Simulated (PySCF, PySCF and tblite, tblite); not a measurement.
# C6H9N: a scan of pyramidal angle, part 4 of 4

PySCF and tblite. Atoms count from 0.

### Step 18. Couplings, coordinate held at 26.4: B3LYP/pcJ-1+6-31G*

Job settings and geometry (Å):

```
{"job": {"kind": "j", "xc": "B3LYP", "basis": {"default": "6-31G*", "H": "pcJ-1", "N": "pcJ-1"}, "nuclei": ["H", "N"], "every": 2, "pop": false}, "charge": 0, "multiplicity": 1}
N     -2.939780    -0.005214    -0.398428
C     -1.682339    -0.687271    -0.223919
C     -0.503388     0.192573    -0.070804
C      0.017932     1.396562    -0.006788
C      0.966315     0.265610     0.127182
C      2.216536    -0.242834    -0.471709
C      2.012572    -0.234039     1.041600
H     -3.259198     0.515532     0.402599
H     -3.034661     0.504321    -1.262281
H     -1.759139    -1.329369     0.662134
H     -1.521909    -1.341376    -1.089666
H     -0.095672     2.453071    -0.027553
H      2.926146     0.457299    -0.890023
H      2.212342    -1.201195    -0.972016
H      2.588360     0.471241     1.624577
H      1.874153    -1.186578     1.533845
```

Log:

```text
coarse grid: 13160 points
cycle   1  E = -288.6476222692  dE =  1.170e+00  |g| = 5.157e-01  |ddm| = 3.553e+00
cycle   2  E = -288.6273672808  dE =  2.025e-02  |g| = 6.142e-01  |ddm| = 1.147e+00
cycle   3  E = -288.7160112980  dE = -8.864e-02  |g| = 7.044e-02  |ddm| = 6.158e-01
cycle   4  E = -288.7168576093  dE = -8.463e-04  |g| = 3.372e-02  |ddm| = 8.975e-02
cycle   5  E = -288.7170926587  dE = -2.350e-04  |g| = 1.398e-02  |ddm| = 4.056e-02
cycle   6  E = -288.7171378518  dE = -4.519e-05  |g| = 3.788e-03  |ddm| = 1.532e-02
cycle   7  E = -288.7171415154  dE = -3.664e-06  |g| = 3.974e-04  |ddm| = 4.504e-03
final grid: 126592 points
cycle   8  E = -288.6748778378  dE = -4.098e-05  |g| = 6.711e-03  |ddm| = 2.336e-02
cycle   9  E = -288.6748745791  dE =  3.259e-06  |g| = 7.825e-03  |ddm| = 1.374e-02
cycle  10  E = -288.6748892300  dE = -1.465e-05  |g| = 7.737e-04  |ddm| = 7.139e-03
cycle  11  E = -288.6748893491  dE = -1.191e-07  |g| = 2.860e-04  |ddm| = 9.902e-04
cycle  12  E = -288.6748893652  dE = -1.614e-08  |g| = 1.320e-04  |ddm| = 3.536e-04
cycle  13  E = -288.6748893695  dE = -4.257e-09  |g| = 1.882e-05  |ddm| = 1.297e-04
cycle  14  E = -288.6748893696  dE = -7.572e-11  |g| = 4.450e-06  |ddm| = 1.973e-05
converged SCF energy = -288.6748893696

Indirect spin-spin couplings (Hz)
  i      j    bonds     total        FC       PSO       DSO        SD
  0 N    7 H    1    -81.057   -77.629    -2.844    -0.269    -0.315
  0 N    8 H    1    -81.063   -77.636    -2.844    -0.269    -0.315
  0 N    9 H    2     -2.088    -2.034    -0.155     0.090     0.011
  0 N   10 H    2     -2.101    -2.046    -0.156     0.090     0.011
  0 N   11 H    4     -0.296    -0.340    -0.018     0.048     0.014
  7 H    8 H    2     -0.593    -1.633     6.315    -5.275         -
  7 H    9 H    3      3.205     3.279     0.655    -0.729         -
  7 H   10 H    3     15.245    15.703     3.301    -3.758         -
  7 H   12 H    6     -0.255    -0.021     0.622    -0.856         -
  7 H   13 H    6     -0.232    -0.033     0.632    -0.832         -
  7 H   14 H    6     -0.212    -0.026     0.370    -0.556         -
  7 H   15 H    6     -0.172    -0.038     0.309    -0.443         -
  8 H    9 H    3     15.237    15.694     3.301    -3.758         -
  8 H   10 H    3      3.198     3.273     0.657    -0.732         -
  8 H   12 H    6     -0.212    -0.026     0.370    -0.555         -
  8 H   13 H    6     -0.172    -0.038     0.308    -0.442         -
  8 H   14 H    6     -0.255    -0.021     0.622    -0.856         -
  8 H   15 H    6     -0.232    -0.033     0.632    -0.831         -
  9 H   10 H    2    -21.492   -21.040     1.649    -2.102         -
  9 H   11 H    4     -3.775    -3.230     1.019    -1.564         -
  9 H   12 H    5     -0.681    -0.335     0.773    -1.118         -
  9 H   13 H    5      0.226     0.296     0.104    -0.174         -
  9 H   14 H    5     -0.510    -0.279     0.455    -0.687         -
  9 H   15 H    5      0.234     0.063    -0.495     0.667         -
 10 H   11 H    4     -3.762    -3.216     1.020    -1.566         -
 10 H   12 H    5     -0.508    -0.277     0.455    -0.687         -
 10 H   13 H    5      0.233     0.061    -0.495     0.667         -
 10 H   14 H    5     -0.681    -0.335     0.772    -1.118         -
 10 H   15 H    5      0.227     0.296     0.102    -0.172         -
 11 H   12 H    4      0.834     1.005     0.369    -0.540         -
 11 H   13 H    4      1.165     1.717     1.112    -1.665         -
 11 H   14 H    4      0.831     1.002     0.369    -0.540         -
 11 H   15 H    4      1.163     1.716     1.112    -1.664         -
 12 H   13 H    2     -6.992    -6.427     2.397    -2.962         -
 12 H   14 H    3      9.704     9.688     0.398    -0.382         -
 12 H   15 H    3      4.289     5.068     1.936    -2.715         -
 13 H   14 H    3      4.278     5.057     1.935    -2.713         -
 13 H   15 H    3      9.861     9.830     0.358    -0.327         -
 14 H   15 H    2     -7.000    -6.436     2.397    -2.961         -
```

Wall time 31 s (1 thread of Intel Xeon Platinum 8488C, shared host); peak memory 0.89 GiB.

This run: HOMO -5.74 eV, LUMO 0.53 eV; dipole 1.05 D.

### Step 19. The scan in numbers

Job settings and geometry (Å):

```
{"job": {"smiles": "NCC1=CC12CC2", "charge": 0, "mult": 1, "motion": "pyramidal angle", "what": "nitrogen", "atoms": [0], "drives": [{"terms": [["t", [8, 1, 7, 0], 0.3333333333333333], ["t", [1, 7, 8, 0], 0.3333333333333333], ["t", [7, 8, 1, 0], 0.3333333333333333]], "values": [-1.3, -1, -0.7, -0.35, 0, 0.35, 0.7, 1, 1.3], "scaled": true}], "study": "scan", "seed": 915, "jobs": [{"kind": "nmr", "xc": "PBE0", "basis": "pcSseg-1", "solvent": "tetrahydrofuran", "every": 1}, {"kind": "j", "xc": "B3LYP", "basis": {"default": "6-31G*", "H": "pcJ-1", "N": "pcJ-1"}, "nuclei": ["H", "N"], "every": 2}], "xc": "PBE0", "basis": "pcSseg-1", "kind": "scan"}, "charge": 0, "multiplicity": 1}
N     -2.961107    -0.032146    -0.399370
C     -1.689528    -0.715013    -0.224534
C     -0.521086     0.172635    -0.072710
C     -0.012503     1.382288    -0.011567
C      0.947277     0.260644     0.125197
C      2.201439    -0.239031    -0.472378
C      1.996678    -0.229188     1.040945
H     -3.146522     0.567784     0.397917
H     -2.928381     0.559038    -1.223634
H     -1.766502    -1.358607     0.660158
H     -1.531114    -1.368497    -1.090905
H     -0.137996     2.437366    -0.035211
H      2.905994     0.466569    -0.890007
H      2.204340    -1.196812    -0.973937
H      2.566604     0.482665     1.621667
H      1.864807    -1.180751     1.536958
```

Log:

```text
coordinate    xTB      DFT (kcal/mol)
   -43.50    3.901    2.299
   -35.70    1.957    1.484
   -25.80    4.863    4.064
   -13.00    6.412    5.950
     0.40    6.498    6.274
    13.80    4.401    4.590
    26.40    1.314    1.679
    35.90    0.000    0.000
    43.70    1.741    0.818
```

Shieldings (ppm) of atoms that vary much, hydrogens weighed ten times:

| coordinate (°) | DFT energy (kcal/mol) | N0 | H9 | C2 | H8 | H10 |
| --- | --- | --- | --- | --- | --- | --- |
| -43.5 | 2.30 | 237.6 | 27.33 | 48.3 | 30.31 | 27.63 |
| -35.7 | 1.48 | 240.7 | 27.18 | 48.5 | 30.46 | 27.54 |
| -25.8 | 4.06 | 254.2 | 27.40 | 45.0 | 30.44 | 27.46 |
| -13.0 | 5.95 | 260.7 | 27.35 | 44.3 | 30.62 | 27.37 |
| 0.4 | 6.27 | 262.5 | 27.34 | 44.1 | 30.70 | 27.34 |
| 13.8 | 4.59 | 256.9 | 27.41 | 44.5 | 30.64 | 27.41 |
| 26.4 | 1.68 | 246.8 | 27.52 | 45.1 | 30.52 | 27.53 |
| 35.9 | 0.00 | 237.9 | 27.65 | 45.4 | 30.42 | 27.65 |
| 43.7 | 0.82 | 232.9 | 27.74 | 45.7 | 30.36 | 27.74 |

Couplings (Hz) that vary most:

| coordinate (°) | N0–H8 | N0–H7 | H7–H8 | H8–H9 | H7–H10 | H8–H10 |
| --- | --- | --- | --- | --- | --- | --- |
| -43.5 | -53.6 | -53.8 | -15.5 | 5.0 | 15.6 | 1.8 |
| -25.8 | -82.7 | -82.4 | -1.0 | 4.4 | 5.8 | 11.1 |
| 0.4 | -102.3 | -102.3 | 10.7 | 10.0 | 10.1 | 5.9 |
| 26.4 | -81.1 | -81.1 | -0.6 | 15.2 | 15.2 | 3.2 |
| 43.7 | -54.5 | -54.5 | -15.6 | 15.7 | 15.7 | 2.8 |

### Step 20. What came out

This closing draws on all 4 parts.

| quantity | value |
| --- | --- |
| energy range along the scan | DFT 6.27, xTB 6.50 kcal/mol |
| range of σ(N0) | 232.9 to 262.5 ppm |

In words: The coupling N0–H8 swings from -102.3 to -53.6 Hz along the coordinate. The DFT energy changes by 6.27 kcal/mol over the points computed, against kT of 0.59 kcal/mol at 298 K.
